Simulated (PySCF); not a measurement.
**C2H2F3I (1,1,1-trifluoro-2-iodoethane) at 4 levels**

We compute a comparison of 4 runs (HF/3-21G, B2PLYP/def2-SVP, CAM-B3LYP/def2-SVP, RPA@PBE/def2-SVP) of C2H2F3I (1,1,1-trifluoro-2-iodoethane). The job is set up through a Python script.

The results are computed with PySCF 2.14.0.

### Step 1. The structure to begin with

C2H2F3I: 8 atoms, total charge 0, spin state singlet. As SMILES, `FC(F)(F)CI`. The start is not the relaxed shape. At this shape the atoms don't form one bonded unit as the SMILES string has it.

Bond lengths: F1–C2 1.335 Å, C2–F3 1.336 Å, C2–F4 1.344 Å, C2–C5 1.510 Å, C5–I6 2.134 Å, C5–H7 1.088 Å. Angles: F1–C2–F3 107.2°, F1–C2–F4 106.6°, F1–C2–C5 112.9°, F3–C2–F4 106.6°, F3–C2–C5 112.9°, F4–C2–C5 110.2°, C2–C5–I6 110.5°, C2–C5–H7 109.1°, I6–C5–H7 108.6°.

### Step 2. The energy at HF/3-21G (run 1)

job.py

```python
from pyscf import gto, scf

molecule = gto.M(
    atom='''
F   -1.227269  -1.224451   1.844963
C   -0.358369  -0.851321   0.902163
F    0.812451  -0.633641   1.506613
F   -0.184109  -1.914101   0.097393
C   -0.835709   0.336809   0.100853
I   -1.116179   2.030079   1.369753
H   -1.787029   0.091919  -0.367497
H    0.509890   0.781430  -1.250380
''',
    max_memory=1860,
    basis='3-21g',
    verbose=4,
)

myscf = scf.RHF(molecule)
myscf.conv_tol = 1e-10
myscf.kernel()
if not myscf.converged:
    myscf = myscf.newton().run(myscf.mo_coeff, myscf.mo_occ)

e_tot = myscf.e_tot
print(f'total energy: {e_tot:.8f} hartree')
```

Run with:

```sh
OMP_NUM_THREADS=1 python job.py
```

Output:

```text
PySCF version 2.14.0

[... 66 lines left out ...]
converged SCF energy = -7260.34906534694
total energy: -7260.34906535 hartree
```

It took 1.6 s on 1 thread of Intel Xeon Platinum 8375C at 2.90GHz (Ice Lake), shared host; peak memory 0.14 GiB.

### Step 3. The energy at B2PLYP/def2-SVP (core potential) (run 2)

calc.py

```python
from pyscf import gto, dft, mp

mol = gto.Mole()
mol.atom = [
    ('F', (-1.227269, -1.224451, 1.844963)),
    ('C', (-0.358369, -0.851321, 0.902163)),
    ('F', (0.812451, -0.633641, 1.506613)),
    ('F', (-0.184109, -1.914101, 0.097393)),
    ('C', (-0.835709, 0.336809, 0.100853)),
    ('I', (-1.116179, 2.030079, 1.369753)),
    ('H', (-1.787029, 0.091919, -0.367497)),
    ('H', (0.509890, 0.781430, -1.250380)),
]
mol.ecp = {'I': 'def2-svp'}
mol.basis = 'def2-svp'
mol.spin = 0
mol.verbose = 3
mol.max_memory = 1860
mol.build()

calc0 = dft.RKS(mol)
calc0.xc = '0.53*HF + 0.47*B88, 0.73*LYP'
calc0.conv_tol = 1e-10
calc0.grids.level = 5
calc0.kernel()
if not calc0.converged:
    calc0 = calc0.newton().run(calc0.mo_coeff, calc0.mo_occ)

pt = mp.MP2(calc0, frozen=9).run()
etot = calc0.e_tot + 0.27 * pt.e_corr
print('PT2 part  %.8f' % (0.27 * pt.e_corr))
print('E = %.10f Eh' % etot)
```

Run with:

```sh
OMP_NUM_THREADS=1 python calc.py
```

Output:

```text
converged SCF energy = -673.333603669357
E(RMP2) = -674.498190828269  E_corr = -1.16458715891203
E(SCS-RMP2) = -674.456675939534  E_corr = -1.12307227017686
PT2 part  -0.31443853
E = -673.6480422023 Eh
```

Wall time 32 s (1 thread of Intel Xeon Platinum 8375C at 2.90GHz (Ice Lake), shared host); peak memory 0.57 GiB.

Run 3 isn't shown in full; the table further down has it.

### Step 4. A single-point energy at RPA@PBE/def2-SVP (core potential) (run 4)

run.py

```python
from pyscf import gto, dft
from pyscf.gw.rpa import RPA

system = gto.Mole()
system.atom = '''
F       -1.227269      -1.224451       1.844963
C       -0.358369      -0.851321       0.902163
F        0.812451      -0.633641       1.506613
F       -0.184109      -1.914101       0.097393
C       -0.835709       0.336809       0.100853
I       -1.116179       2.030079       1.369753
H       -1.787029       0.091919      -0.367497
H        0.509890       0.781430      -1.250380
'''
system.ecp = {'I': 'def2-svp'}
system.spin = 0
system.basis = 'def2-svp'
system.charge = 0
system.verbose = 3
system.max_memory = 1860
system.build()

mf = dft.RKS(system)
mf.xc = 'pbe'
mf.grids.level = 5
mf.conv_tol = 1e-10
mf.kernel()
if not mf.converged:
    mf = mf.newton().run(mf.mo_coeff, mf.mo_occ)

rpa = RPA(mf, frozen=9)
rpa.kernel()
e_exx = mf.to_hf().energy_tot(mf.make_rdm1())
e_final = e_exx + rpa.e_corr
print(f'total energy: {e_final:.8f} hartree')
```

Run with:

```sh
OMP_NUM_THREADS=1 python run.py
```

Output:

```text
converged SCF energy = -673.858736315886

WARN: Even tempered Gaussians are generated as DF auxbasis for  I

E(RPA) = -672.803396776348  E_corr = -1.43466680094641  E_hf = -671.368729975402
total energy: -672.79896380 hartree
```

Run time: 37 s. Hardware: 1 thread of Intel Xeon Platinum 8375C at 2.90GHz (Ice Lake), shared host; peak memory 0.57 GiB.

### Step 5. The series

| run | level | core potential | frozen core orbitals | integration grid | energy (Eh) | dipole moment (D) of the reference | HOMO energy (eV) | LUMO energy (eV) | wall time |
| --- | --- | --- | --- | --- | --- | --- | --- | --- | --- |
| 1 | HF/3-21G | – | – | – | -7260.349065 | 2.26 | -9.96 | 0.76 | 1.6 s |
| 2 | B2PLYP/def2-SVP (core potential) | def2-svp | 9 | 5 | -673.648042 | 1.85 | -8.52 | -1.76 | 32 s |
| 3 | CAM-B3LYP/def2-SVP (core potential) | def2-svp | – | 5 | -674.126850 | 1.72 | -8.84 | -1.86 | 48 s |
| 4 | RPA@PBE/def2-SVP (core potential) | def2-svp | 9 | 5 | -672.798964 | 1.44 | -6.51 | -3.77 | 37 s |

### Step 6. Summary of results

| quantity | value |
| --- | --- |
| run 4: total energy | -672.79896 Eh |
| run 4: dipole moment (PBE Kohn–Sham density) | 1.44 D |
| run 4: HOMO energy (PBE Kohn–Sham orbitals) | -6.51 eV |
| run 4: LUMO energy (PBE Kohn–Sham orbitals) | -3.77 eV |
| run 4: HOMO–LUMO gap (PBE Kohn–Sham orbitals) | 2.75 eV |
| run 4: RPA correlation energy (valence) | -1434.7 mEh |

Among the runs that give it from their own density at one geometry, the dipole moment runs from 1.72 D (CAM-B3LYP/def2-SVP) to 2.26 D (HF/3-21G). Basis or surroundings differ between these two runs. Among the runs that give it from their own density at one geometry, the HOMO–LUMO gap runs from 6.76 eV (B2PLYP/def2-SVP) to 10.72 eV (HF/3-21G). A double hybrid's value is that of its SCF part. Totals of different functionals can't be ranked against each other. All runs together took 2 min, the longest 48 s.
